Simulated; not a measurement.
What does this script print? It uses the DFT code, driven from Python.

`c2h5nosi.py`:
```python
'''Vibrations and zero-point energy of C2H5NOSi.'''

import argparse

import dft as az
from ase import Atoms
from ase.thermochemistry import IdealGasThermo
import numpy as np

parser = argparse.ArgumentParser(description='Vibrations and zero-point energy of C2H5NOSi.')
parser.add_argument('--basis-set', required=True, help='Gaussian basis set')
parser.add_argument('--functional', default='HF', help='exchange-correlation functional')
args = parser.parse_args()

c2h5nosi = (
    az.Crystal.molecule()
    .atom('C', (-0.8331, 0.4069, 0.8145))
    .atom('N', (-0.7877, -0.8351, 0.924))
    .atom('C', (0.2172, -1.3332, -0.0497))
    .atom('O', (0.9882, -0.3543, -0.8788))
    .atom('Si', (0.278, 1.1249, -0.5041))
    .atom('H', (-1.5699, 1.0885, 1.3916))
    .atom('H', (-0.1974, -2.0696, -0.6913))
    .atom('H', (1.0625, -1.8427, 0.5305))
    .atom('H', (1.3364, 2.0378, 0.1044))
    .atom('H', (-0.4111, 1.7256, -1.6381))
)

calculation = (
    c2h5nosi.calculation()
    .basis(gaussian=args.basis_set)
    .functional(args.functional)
)
symbols = [site.symbol for site in c2h5nosi.cartesian_sites]
start = np.array([site.position_ang for site in c2h5nosi.cartesian_sites], dtype=float)
def progress(event):
    if event['event'] == 'relax_step':
        row = event['data']
        print(f'step {row["step"]:3d}  E = {row["lagrangian_ev"]:.6f} eV  largest force component {row["allowed_force_max_ev_ang"]:.4f} eV/A')


rep = calculation.relax(force_tolerance=0.003).session().plan().execute(on_event=progress).report
end = np.array(rep['positions_ang'])

print('final positions (A) and the move of each atom')
for symbol, xyz, old in zip(symbols, end, start):
    print(f'{symbol:2s} {xyz[0]:10.5f} {xyz[1]:10.5f} {xyz[2]:10.5f}   {np.linalg.norm(xyz - old):7.4f}')

# same settings at the minimum
minimum = az.Crystal.molecule()
for symbol, place in zip(symbols, end):
    minimum = minimum.atom(symbol, place.tolist())
vibrating = (
    minimum.calculation()
    .basis(gaussian=args.basis_set)
    .functional(args.functional)
    .phonons(temperatures=(100, 500, 100))
)
vib = vibrating.run(threads=1).report['vibrations']
sums = vib['harmonic_sums']
modes = [m['omega_inv_cm'] for m in sums['modes_at_gamma'] if m['rigid_motion'] == 'no']
print('frequencies (1/cm):', ' '.join(f'{w:.0f}' for w in modes))
print('imaginary modes:', sum(w < 0 for w in modes), ' zero-point energy:', round(sums['zero_point_energy_ev'], 4), 'eV')
# rigid rotor and ideal gas, symmetry number taken as one
gas = IdealGasThermo(vib_energies=[w / 8065.544 for w in modes if w > 0], geometry='linear' if len(modes) == 3 * len(symbols) - 5 else 'nonlinear',
                     atoms=Atoms(symbols, positions=end), symmetrynumber=1, spin=0.0)
print(f'H(298 K) - E = {gas.get_enthalpy(298.15, verbose=False):.4f} eV')
print(f'S(298 K, 1 bar) = {96485.33 * gas.get_entropy(298.15, 1e5, verbose=False):.1f} J/(mol K) with symmetry number 1')
```

Running `python c2h5nosi.py --basis-set def2-SVP` prints:
```text
step   1  E = -13513.642641 eV  largest force component 3.7239 eV/A
step   2  E = -13514.248740 eV  largest force component 1.5636 eV/A
step   3  E = -13514.374081 eV  largest force component 1.0863 eV/A
step   4  E = -13514.412912 eV  largest force component 0.4921 eV/A
step   5  E = -13514.416992 eV  largest force component 0.8433 eV/A
step   6  E = -13514.417621 eV  largest force component 0.5870 eV/A
step   7  E = -13514.421318 eV  largest force component 0.0652 eV/A
step   8  E = -13514.421727 eV  largest force component 0.0107 eV/A
step   9  E = -13514.421739 eV  largest force component 0.0043 eV/A
step  10  E = -13514.421739 eV  largest force component 0.0049 eV/A
step  11  E = -13514.421740 eV  largest force component 0.0007 eV/A
final positions (A) and the move of each atom
C    -0.86461    0.44884    0.79869    0.0548
N    -0.71958   -0.79960    0.86653    0.0959
C     0.26722   -1.34996   -0.02968    0.0564
O     0.87665   -0.36119   -0.81037    0.1311
Si    0.31115    1.16611   -0.50380    0.0529
H    -1.59505    0.92218    1.45078    0.1783
H    -0.22177   -2.08097   -0.67451    0.0317
H     1.02069   -1.86923    0.56356    0.0595
H     1.34859    2.08006    0.01233    0.1020
H    -0.34019    1.79257   -1.67053    0.1028
frequencies (1/cm): 193 393 551 656 717 739 802 866 965 978 1063 1085 1196 1199 1360 1424 1512 1625 1851 2356 2374 3220 3272 3301
imaginary modes: 0  zero-point energy: 2.0891 eV
H(298 K) - E = 2.2394 eV
S(298 K, 1 bar) = 294.2 J/(mol K) with symmetry number 1
```

Reading the output:
- Total energies depend on the basis set; only differences at equal settings carry meaning.
- The frequencies are harmonic and unscaled, in a modest basis.
- The entropy takes a symmetry number of 1; a symmetric molecule's is lower by R ln(sigma).
- Finished in 94 s on 1 thread of INTEL(R) XEON(R) PLATINUM 8581C CPU @ 2.30GHz (Emerald Rapids) (shared host), peak memory 0.33 GiB.
